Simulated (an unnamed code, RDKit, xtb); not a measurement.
# Isomers of [C5H7F2]+, a sample narrowed down, part 2 of 2

Which of a sample of isomers of [C5H7F2]+ (charge +1) is the most stable in the gas at 298.15 K, and what are its properties? The sample is small against all isomers, and the most stable one of this formula need not be in it.

xtb, the unnamed code and PySCF; isolated molecules. Earlier steps stand in the parts before.

### Step 10. c527a at MP2/def2-TZVPP

File input.yaml:

```yaml
crystal:
  periodic: [false, false, false]
  atoms:
    - symbol: C
      position_ang: [1.655830, 0.826396, -1.195655]
    - symbol: C
      position_ang: [0.485992, 1.001608, -0.349131]
    - symbol: C
      position_ang: [-0.123919, -0.002080, 0.376674]
    - symbol: C
      position_ang: [-1.240071, 0.256164, 1.160680]
    - symbol: C
      position_ang: [-1.956369, -0.754813, 1.969042]
    - symbol: F
      position_ang: [-1.738971, 1.440336, 1.233850]
    - symbol: F
      position_ang: [-1.382571, -1.963577, 1.845187]
    - symbol: H
      position_ang: [2.444803, 1.530450, -0.864394]
    - symbol: H
      position_ang: [1.414073, 1.180879, -2.217276]
    - symbol: H
      position_ang: [2.043396, -0.198518, -1.225947]
    - symbol: H
      position_ang: [0.059085, 2.012168, -0.286056]
    - symbol: H
      position_ang: [0.241514, -1.031899, 0.365448]
    - symbol: H
      position_ang: [-3.015580, -0.771788, 1.638512]
    - symbol: H
      position_ang: [-1.958857, -0.412141, 3.024527]
basis:
  gaussian: {orbitals: def2-TZVPP}
total_charge: 1
correlation: {method: mp2, frozen_orbitals: {H: 0, C: 1, F: 1}}
```

On the command line:

```bash
dft run input.yaml --threads 4 --pin off --max-ram 7830MiB --events-out events.jsonl --progress --plain --runs-dir runs
```

The program printed:

```text
Warning: RAYON_NUM_THREADS=4 ignored (pool sized by the plan → 4); use --threads N
Functional definition: HF
  name "HF"
  exchange = exact_x
  correlation = 0
1922 factors; integrals over basis functions are off by at most 1.1e-3 eV
mean field evaluation 1: about -10665.5178 eV, gradient 5.0e1 eV
mean field evaluation 2: about -10665.8333 eV, gradient 5.0e1 eV
mean field evaluation 4: about -10671.0608 eV, gradient 5.7e0 eV
mean field evaluation 8: about -10671.1701 eV, gradient 3.9e-1 eV
mean field -10671.17106078 eV, -392.1583033042 hartree, gradient 7.3e-6 eV, S^2 0.000000; 0 other end points of the search recorded, 0 dependent functions left out
7 core orbitals not correlated: weight in the atoms' cores, before any rotation towards them, 1.000 or more for the frozen orbitals, at most 0.000 for the correlated occupied ones
reference -10671.17106078 eV, -392.1583033042 hartree; 20, 20 occupied and 288, 288 virtual orbitals, 1922 factors
second order -34.74867987 eV of doubles, -0.00000000 eV of singles
Total energy: -10705.91974066 eV, -393.4352937360 hartree
```

It took 5.7 s on 4 threads of Arm Neoverse V1, shared host; peak memory 0.96 GiB.

### Step 11. c129c at CCSD(T)/def2-SVP

File input.yaml:

```yaml
crystal:
  periodic: [false, false, false]
  atoms:
    - {symbol: C, position_ang: [-0.468193, -1.056335, 1.440728]}
    - {symbol: C, position_ang: [0.287976, -0.638994, 0.267076]}
    - {symbol: C, position_ang: [-0.006374, 0.195263, -0.832834]}
    - {symbol: C, position_ang: [-1.190479, 0.743048, -1.252170]}
    - {symbol: C, position_ang: [-2.590264, 0.581107, -0.846262]}
    - {symbol: F, position_ang: [1.492141, -1.091070, 0.239200]}
    - {symbol: F, position_ang: [-2.819463, -0.309721, 0.143251]}
    - {symbol: H, position_ang: [-1.320856, -0.412807, 1.663843]}
    - {symbol: H, position_ang: [0.224747, -1.146411, 2.291283]}
    - {symbol: H, position_ang: [-0.851476, -2.077866, 1.242390]}
    - {symbol: H, position_ang: [0.878466, 0.420957, -1.436719]}
    - {symbol: H, position_ang: [-1.099059, 1.418285, -2.114202]}
    - {symbol: H, position_ang: [-3.156400, 0.287700, -1.755024]}
    - {symbol: H, position_ang: [-2.982094, 1.582687, -0.568087]}
basis:
  gaussian:
    orbitals: def2-SVP
total_charge: 1
correlation:
  method: ccsd_t
  frozen_orbitals: {H: 0, C: 1, F: 1}
```

On the command line:

```bash
dft run input.yaml --threads 4 --pin off --max-ram 7830MiB --events-out events.jsonl --progress --plain --runs-dir runs
```

The program printed, shortened:

```text
Warning: RAYON_NUM_THREADS=4 ignored (pool sized by the plan → 4); use --threads N
Functional definition: HF
  name "HF"
[...]
1353 factors; integrals over basis functions are off by at most 1.3e-3 eV
[...]
mean field -10658.25972417 eV, -391.6838204352 hartree, gradient 3.3e-6 eV, S^2 0.000000; 0 other end points of the search recorded, 0 dependent functions left out
7 core orbitals not correlated: weight in the atoms' cores, before any rotation towards them, 1.000 or more for the frozen orbitals, at most 0.000 for the correlated occupied ones
reference -10658.25972417 eV, -391.6838204352 hartree; 20, 20 occupied and 106, 106 virtual orbitals, 1353 factors
second order -27.61406021 eV of doubles, -0.00000000 eV of singles
cycle   1  -28.23578561 eV  change   -6.2e-1 eV  update   1.3e-1
[...]
cycle  11  -29.12436030 eV  change    2.6e-5 eV  update   2.1e-5
perturbative correction -0.89609051 eV, -0.0329307188 hartree
Total energy: -10688.28017498 eV, -392.7870516539 hartree
```

Wall time 22 s (4 threads of Arm Neoverse V1, shared host); peak memory 1 GiB.

For c151c, c828b, c469c the log finds that unrestricted Hartree-Fock orbitals lie lower, a sign to watch the closed-shell reference there.

### Step 12. The ranking

Energies in kcal/mol from c527a; G adds the thermal terms to the CCSD(T)/def2-SVP + MP2/def2-TZVPP - MP2/def2-SVP energy. The columns left of the relaxed level are at the tight-binding geometries.

| label | SMILES | spin | GFN2-xTB | HF/STO-3G | r2SCAN-D4/def2-SVP | PBE0-D3(BJ)/def2-SVP | HF/def2-SVP | MP2/def2-SVP | CCSD(T)/def2-SVP + MP2/def2-TZVPP - MP2/def2-SVP | G | share at equilibrium | T1 |
| --- | --- | --- | --- | --- | --- | --- | --- | --- | --- | --- | --- | --- |
| c527a | C/C=C/[C+](F)CF | singlet | 0.0 | 0.0 | 0.0 | 0.0 | 0.0 | 0.0 | 0.0 | 0.0 | 99.7 % | 0.015 |
| c129c | C[C+](F)/C=C\CF | singlet | 1.8 | 6.5 | 2.6 | 2.5 | 5.1 | 3.5 | 2.9 | 3.5 | 0.3 % | 0.015 |
| c151c | C=C[CH+]CC(F)F | singlet | 15.5 | 15.8 | 10.3 | 9.6 | 2.1 | 5.4 | 4.8 | 5.0 | < 0.1 % | 0.014 |
| c828b | C=C[C+](C)C(F)F | singlet | 14.1 | 18.3 | 11.8 | 11.3 | 8.6 | 9.2 | 8.9 | 8.6 | < 0.1 % | 0.014 |
| c469c | C=C(F)[C+](C)CF | singlet | 8.8 | 20.0 | 11.5 | 11.8 | 14.5 | 13.2 | 10.6 | 10.6 | < 0.1 % | 0.015 |

Lowest found: c527a, `C/C=C/[C+](F)CF`, a singlet. Bond lengths: C1–C2 1.455 Å, C2–C3 1.381 Å, C3–C4 1.388 Å, C4–C5 1.479 Å, C4–F6 1.287 Å, C5–F7 1.344 Å, C1–H8 1.108 Å, C1–H9 1.108 Å, C1–H10 1.096 Å, C2–H11 1.099 Å, C3–H12 1.093 Å, C5–H13 1.110 Å, C5–H14 1.110 Å. Some angles: C1–C2–C3 125.0°, C2–C3–C4 121.1°, C3–C4–C5 124.8°, C3–C4–F6 121.0°, C5–C4–F6 114.2°, C4–C5–F7 111.0°, C1–C2–H11 117.2°, C3–C2–H11 117.8°, C2–C1–H8 108.8°, C2–C1–H9 108.8°.

```xyz
14

C     1.6558    0.8264   -1.1957
C     0.4860    1.0016   -0.3491
C    -0.1239   -0.0021    0.3767
C    -1.2401    0.2562    1.1607
C    -1.9564   -0.7548    1.9690
F    -1.7390    1.4403    1.2338
F    -1.3826   -1.9636    1.8452
H     2.4448    1.5305   -0.8644
H     1.4141    1.1809   -2.2173
H     2.0434   -0.1985   -1.2259
H     0.0591    2.0122   -0.2861
H     0.2415   -1.0319    0.3654
H    -3.0156   -0.7718    1.6385
H    -1.9589   -0.4121    3.0245
```

### Step 13. What came out

This closing draws on all 2 parts.

| quantity | value |
| --- | --- |
| lowest structure found | C/C=C/[C+](F)CF, singlet |
| next finalist | C[C+](F)/C=C\CF, singlet, 3.5 kcal/mol higher in G |
| share at equilibrium, among the finalists | 99.7 % |
| funnel | 16 starts, 15 minima at GFN2-xTB, 12 screening runs, 5 relaxed, 5 ranked |

**Reading.** The lowest structure found is `C/C=C/[C+](F)CF`. Among the finalists first place is clear (3.5 kcal/mol); structures outside the list aren't covered. GFN2-xTB, HF/STO-3G, r2SCAN-D4/def2-SVP, PBE0-D3(BJ)/def2-SVP, HF/def2-SVP and MP2/def2-SVP already put its bonding pattern lowest among the structures in one piece. 5 minima inside the window were never screened. Lowest found is not proven lowest: the search is finite, and each finalist counts with one conformer. Only 5 drawn patterns were tried, so whole families of isomers are missing, and the result ranks this sample alone.
